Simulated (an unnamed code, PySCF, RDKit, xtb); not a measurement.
# Solving C3HLi+, step by step, part 2 of 2

Only the formula C3HLi+ is given (charge +1, odd number of electrons). Aim: find the structure of lowest free energy at 298.15 K, then its properties.

xtb, the unnamed code and PySCF; isolated molecules. Earlier steps stand in the parts before.

## Step 13: Frequencies after a tight-binding relaxation (GFN2-xTB)

Input file start.xyz:

```xyz
5
c635
C      0.881727    -0.076105     0.957447
C     -0.220412    -0.584428     0.329895
C      0.943995    -0.133160    -0.363527
Li    -2.110445    -1.394681     0.225477
H      1.391395    -0.004536    -1.337782
```

Command:

```bash
$ xtb start.xyz --gfn 2 --ohess tight --chrg 1 --uhf 1
```

What it wrote, cut to the lines that bear on the results:

```text
* xtb version 6.7.1
[...]
          :  # basis functions                  17          :
[...]
          :  # electrons                        13          :
[...]
          :  Hamiltonian                  GFN2-xTB          :
[...]
          :  net charge                          1          :
          :  unpaired electrons                  1          :
[...]
   *** convergence criteria satisfied after 11 iterations ***
[...]
   *** GEOMETRY OPTIMIZATION CONVERGED AFTER 9 ITERATIONS ***
[...]
   *** convergence criteria satisfied after 3 iterations ***
[...]
         ::                     SUMMARY                     ::
         :::::::::::::::::::::::::::::::::::::::::::::::::::::
         :: total energy              -6.540560586254 Eh    ::
         :: gradient norm              0.000267927376 Eh/a0 ::
         :: HOMO-LUMO gap              2.725199945774 eV    ::
         ::.................................................::
         :: SCC energy                -6.669235596536 Eh    ::
         :: -> isotropic ES            0.126592490448 Eh    ::
         :: -> anisotropic ES         -0.010597700627 Eh    ::
         :: -> anisotropic XC          0.006788796634 Eh    ::
         :: -> dispersion             -0.001572475407 Eh    ::
         :: repulsion energy           0.128675010282 Eh    ::
         :: add. restraining           0.000000000000 Eh    ::
         :: total charge               1.000000000000 e     ::
         :::::::::::::::::::::::::::::::::::::::::::::::::::::
[...]
         7        1.0000           -0.6016648             -16.3721 (HOMO)
         8                         -0.5015153             -13.6469 (LUMO)
[...]
     #   Z          covCN         q      C6AA      α(0)
     1   6          1.964     0.097    28.646     8.643
     2   6          2.719    -0.080    29.979     8.963
     3   6          2.887     0.111    25.546     8.286
     4   3          0.763     0.688    38.865    20.027
     5   1          0.927     0.184     1.185     1.703
[...]
          | TOTAL ENERGY               -6.540560586255 Eh   |
          | TOTAL ENTHALPY             -6.513295828392 Eh   |
          | TOTAL FREE ENERGY          -6.545075320866 Eh   |
          | GRADIENT NORM               0.000267884508 Eh/α |
[...]
```

## Step 14: Electronic excitations (TD-PBE0/def2-SVPD)

Input file run.py:

```python
from pyscf import gto, dft, tdscf

molecule = gto.M(
    atom='''
C        0.881727      -0.076105       0.957447
C       -0.220412      -0.584428       0.329895
C        0.943995      -0.133160      -0.363527
Li      -2.110445      -1.394681       0.225477
H        1.391395      -0.004536      -1.337782
''',
    verbose=3,
    charge=1,
    spin=1,
    basis='def2-svpd',
    max_memory=3100,
)

myscf = dft.UKS(molecule)
myscf.xc = 'pbe0'
myscf = myscf.density_fit(auxbasis='def2-universal-jkfit')
myscf.max_cycle = 100
myscf.grids.level = 2
myscf.kernel()
if not myscf.converged:
    myscf = myscf.newton().run(myscf.mo_coeff, myscf.mo_occ)

etot = myscf.e_tot
print('Final energy', etot)

td = myscf.TDA()
td.nstates = 5
td.kernel()
td.analyze()
roots = td.e * 27.211386
osc = td.oscillator_strength()
print('state   eV      nm      f')
for i, (w, f) in enumerate(zip(roots, osc), 1):
    print('%3d %9.4f %8.1f %9.5f' % (i, w, 1239.842 / w, f))
```

Command:

```bash
$ OMP_NUM_THREADS=2 python run.py
```

What it wrote:

```text
WARN: HOMO -0.241243277881208 >= LUMO -0.241243277881206

converged SCF energy = -121.779151078941  <S^2> = 0.75505708  2S+1 = 2.0050507
Final energy -121.77915107894145
Excitation energies (eV)
[2.95012968 4.01908462 4.66623887 4.80097365 5.2560901 ]

** Excitation energies and oscillator strengths **
state   eV      nm      f
  1    2.9501    420.3   0.00823
  2    4.0191    308.5   0.00022
  3    4.6662    265.7   0.00004
  4    4.8010    258.2   0.00272
  5    5.2561    235.9   0.01173
```

The roots found:

```tsv
excited state	energy (eV)	strength
1	2.950	0.0082
2	4.019	0.0002
3	4.666	0.0000
4	4.801	0.0027
5	5.256	0.0117
```

## Step 15: One electron fewer at the same geometry (PBE0/def2-TZVPD)

Input file input.yaml:

```yaml
crystal:
  periodic: [false, false, false]
  atoms:
    - {symbol: C, position_ang: [0.881727, -0.076105, 0.957447]}
    - {symbol: C, position_ang: [-0.220412, -0.584428, 0.329895]}
    - {symbol: C, position_ang: [0.943995, -0.133160, -0.363527]}
    - {symbol: Li, position_ang: [-2.110445, -1.394681, 0.225477]}
    - {symbol: H, position_ang: [1.391395, -0.004536, -1.337782]}
basis:
  gaussian:
    orbitals: def2-TZVPD
total_charge: 2
hamiltonian:
  xc: {name: PBE0}
```

Command:

```bash
$ dft run input.yaml --threads 2 --pin off --max-ram 4350MiB --events-out events.jsonl --progress --plain --runs-dir runs
```

What it wrote:

```text
Warning: RAYON_NUM_THREADS=2 ignored (pool sized by the plan → 2); use --threads N
Functional definition: PBE0
  name "PBE0"
  parameter a = 0.25
  parameter kappa = 0.804
  parameter beta = 0.06672455060314922
  exchange = (1 - a)*pbe_x(kappa = kappa, mu = beta*pi^2/3) + a*exact_x
  correlation = pbe_c(beta = beta)
738 factors; their error is unknown
mean field evaluation 1: about -3289.4333 eV, gradient 7.2e1 eV
mean field evaluation 2: about -3275.4922 eV, gradient 1.0e2 eV
mean field evaluation 4: about -3301.0953 eV, gradient 7.8e0 eV
mean field evaluation 8: about -3301.2319 eV, gradient 2.1e-2 eV
mean field evaluation 16: about -3301.2347 eV, gradient 1.8e-5 eV
mean field -3301.23474852 eV, -121.3181393507 hartree, gradient 1.8e-5 eV, S^2 0.000000; 0 other end points of the search recorded, 0 dependent functions left out
reference -3301.23476933 eV, -121.3181401155 hartree; 10, 10 occupied and 127, 127 virtual orbitals, 738 factors
Total energy: -3301.23476933 eV, -121.3181401155 hartree
```

It took 2.4 s on 2 threads of Arm Neoverse N1, shared host.

Difference from the parent: 15.98 eV. Only this spin of the product was run; a higher spin can lie lower.

## Step 16: One electron more at the same geometry (PBE0/def2-TZVPD)

Input file input.yaml:

```yaml
crystal:
  periodic: [false, false, false]
  atoms:
    - symbol: C
      position_ang: [0.881727, -0.076105, 0.957447]
    - symbol: C
      position_ang: [-0.220412, -0.584428, 0.329895]
    - symbol: C
      position_ang: [0.943995, -0.133160, -0.363527]
    - symbol: Li
      position_ang: [-2.110445, -1.394681, 0.225477]
    - symbol: H
      position_ang: [1.391395, -0.004536, -1.337782]
basis:
  gaussian:
    orbitals: def2-TZVPD
hamiltonian:
  xc: pbe0
scf:
  lower_state_search: off
```

Command:

```bash
$ dft run input.yaml --threads 2 --pin off --max-ram 4350MiB --events-out events.jsonl --progress --plain --runs-dir runs
```

What it wrote, cut to the lines that bear on the results:

```text
Warning: RAYON_NUM_THREADS=2 ignored (pool sized by the plan → 2); use --threads N
Functional definition: PBE0
  name "PBE0"
[...]
738 factors; their error is unknown
[...]
mean field -3323.59539098 eV, -122.1398778047 hartree, gradient 2.6e-6 eV, S^2 0.000000; 0 other end points of the search recorded, 0 dependent functions left out
reference -3323.59544117 eV, -122.1398796491 hartree; 11, 11 occupied and 126, 126 virtual orbitals, 738 factors
Total energy: -3323.59544117 eV, -122.1398796491 hartree
Checks for a lower state left out: stability, starts, cluster_reference, orbital_swaps, neighbouring_geometries, increment
```

Wall time 1.6 s (2 threads of Arm Neoverse N1, shared host).

Parent less the species with the added electron: 6.38 eV.

## Step 17: The quartet at the same geometry (PBE0/def2-TZVPD)

Edit input.yaml of step 16 so:

```diff
@@ -16,5 +16,7 @@
     orbitals: def2-TZVPD
+total_charge: 1
+magnetization:
+  spin_polarized: true
+  initial_magnetization: 3
 hamiltonian:
   xc: pbe0
-scf:
-  lower_state_search: off
```

Command:

```bash
$ dft run input.yaml --threads 2 --pin off --max-ram 4350MiB --events-out events.jsonl --progress --plain --runs-dir runs
```

What it wrote:

```text
Warning: RAYON_NUM_THREADS=2 ignored (pool sized by the plan → 2); use --threads N
Functional definition: PBE0
  name "PBE0"
  parameter a = 0.25
  parameter kappa = 0.804
  parameter beta = 0.06672455060314922
  exchange = (1 - a)*pbe_x(kappa = kappa, mu = beta*pi^2/3) + a*exact_x
  correlation = pbe_c(beta = beta)
738 factors; their error is unknown
mean field evaluation 1: about -3302.8223 eV, gradient 4.6e1 eV
mean field evaluation 2: about -3291.3620 eV, gradient 5.6e1 eV
mean field evaluation 4: about -3312.6219 eV, gradient 8.3e0 eV
mean field evaluation 8: about -3312.9985 eV, gradient 3.1e-1 eV
mean field evaluation 16: about -3313.0094 eV, gradient 4.6e-3 eV
mean field -3313.00936882 eV, -121.7508486658 hartree, gradient 3.4e-5 eV, S^2 3.759811; 2 other end points of the search recorded, 0 dependent functions left out
reference -3313.00940391 eV, -121.7508499552 hartree; 12, 9 occupied and 125, 128 virtual orbitals, 738 factors
Total energy: -3313.00940391 eV, -121.7508499552 hartree
```

Run time: 5.7 s. Hardware: 2 threads of Arm Neoverse N1, shared host.

It lies 4.20 eV above the doublet.

## Step 18: Stability of the SCF solution (PBE0/def2-SVP)

Input file calc.py:

```python
from pyscf import gto, dft

mol = gto.M(
    atom='''
C      0.881727    -0.076105     0.957447
C     -0.220412    -0.584428     0.329895
C      0.943995    -0.133160    -0.363527
Li    -2.110445    -1.394681     0.225477
H      1.391395    -0.004536    -1.337782
''',
    charge=1,
    verbose=3,
    basis='def2-svp',
    max_memory=3100,
    spin=1,
)

calc0 = dft.UKS(mol, xc='pbe0')
calc0 = calc0.density_fit(auxbasis='def2-universal-jkfit')
calc0.grids.level = 3
calc0.max_cycle = 100
calc0.kernel()
if not calc0.converged:
    calc0 = calc0.newton().run(calc0.mo_coeff, calc0.mo_occ)

etot = calc0.e_tot
print('E(%s) = %.9f' % ('PBE0', etot))
mo_i, mo_e, stable_i, stable_e = calc0.stability(internal=True, external=True, return_status=True)
print('stable: internal', stable_i, 'external', stable_e)
```

Command:

```bash
$ OMP_NUM_THREADS=2 python calc.py
```

What it wrote:

```text
WARN: HOMO -0.241111892487437 >= LUMO -0.241111892487435

converged SCF energy = -121.776116228465  <S^2> = 0.75475699  2S+1 = 2.0047513
E(PBE0) = -121.776116228
<class 'pyscf.df.df_jk.DFUKS'> wavefunction is stable in the internal stability analysis
<class 'pyscf.df.df_jk.DFUKS'> wavefunction is stable in the real -> complex stability analysis
<class 'pyscf.df.df_jk.DFUKS'> wavefunction has an UHF/UKS -> GHF/GKS instability
stable: internal True external False
```

The stability test raises a flag; for an open shell a flag towards a general spinor solution can be the free rotation of the spin.

## Step 19: Results

The summary covers parts 1 to 2.

| quantity | value |
| --- | --- |
| lowest structure found | [Li][c]1[c][cH+]1, doublet, Cs |
| next finalist | [Li][C]=C=[CH+], doublet, 0.5 kcal/mol higher in G |
| share at equilibrium, among the finalists | 69.0 % |
| funnel | 10 starts, 2 minima at GFN2-xTB, 2 screening runs, 2 relaxed, 2 ranked |
| harmonic wavenumbers, lowest and highest (B3LYP-D4/def2-TZVP) | 194 and 3257 cm⁻¹ |
| rotational constants, same geometry | 1.281, 0.2713, 0.2239 cm⁻¹ |
| HOMO energy (highest over α and β) (PBE0/def2-TZVPD) | -13.12 eV |
| LUMO energy (lowest over α and β) (PBE0/def2-TZVPD) | -8.66 eV |
| lowest excitation (TD-PBE0/def2-SVPD) | 2.95 eV (f = 0.008) |
| strongest of the states computed, same level | 5.26 eV (f = 0.012) |
| vertical ionisation energy (to the singlet ion of charge +2) | 15.98 eV |
| vertical recombination energy (electron added) | 6.38 eV |
| vertical quartet less doublet | +4.20 eV |

In words: The search ends on `[Li][c]1[c][cH+]1`. Its margin of 0.5 kcal/mol is inside the likely error of CCSD(T)/def2-TZVP with harmonic terms (about 2 kcal/mol), so the order of the first two is not settled. r2SCAN-D4/def2-SVP and MP2/def2-TZVP already put its bonding pattern lowest among the structures in one piece; GFN2-xTB, HF/STO-3G, B3LYP-D4/def2-TZVP and HF/def2-TZVP favour the doublet [Li][C]=C=[CH+]. A large T1 diagnostic among the finalists warns that one reference determinant may not suffice. It concerns: the finalist [Li][C]=C=[CH+] (doublet). The stability test raises a flag; for an open shell a flag towards a general spinor solution can be the free rotation of the spin. The search is not exhaustive (a finite list of starts, one conformer a finalist), so a lower isomer can't be ruled out.
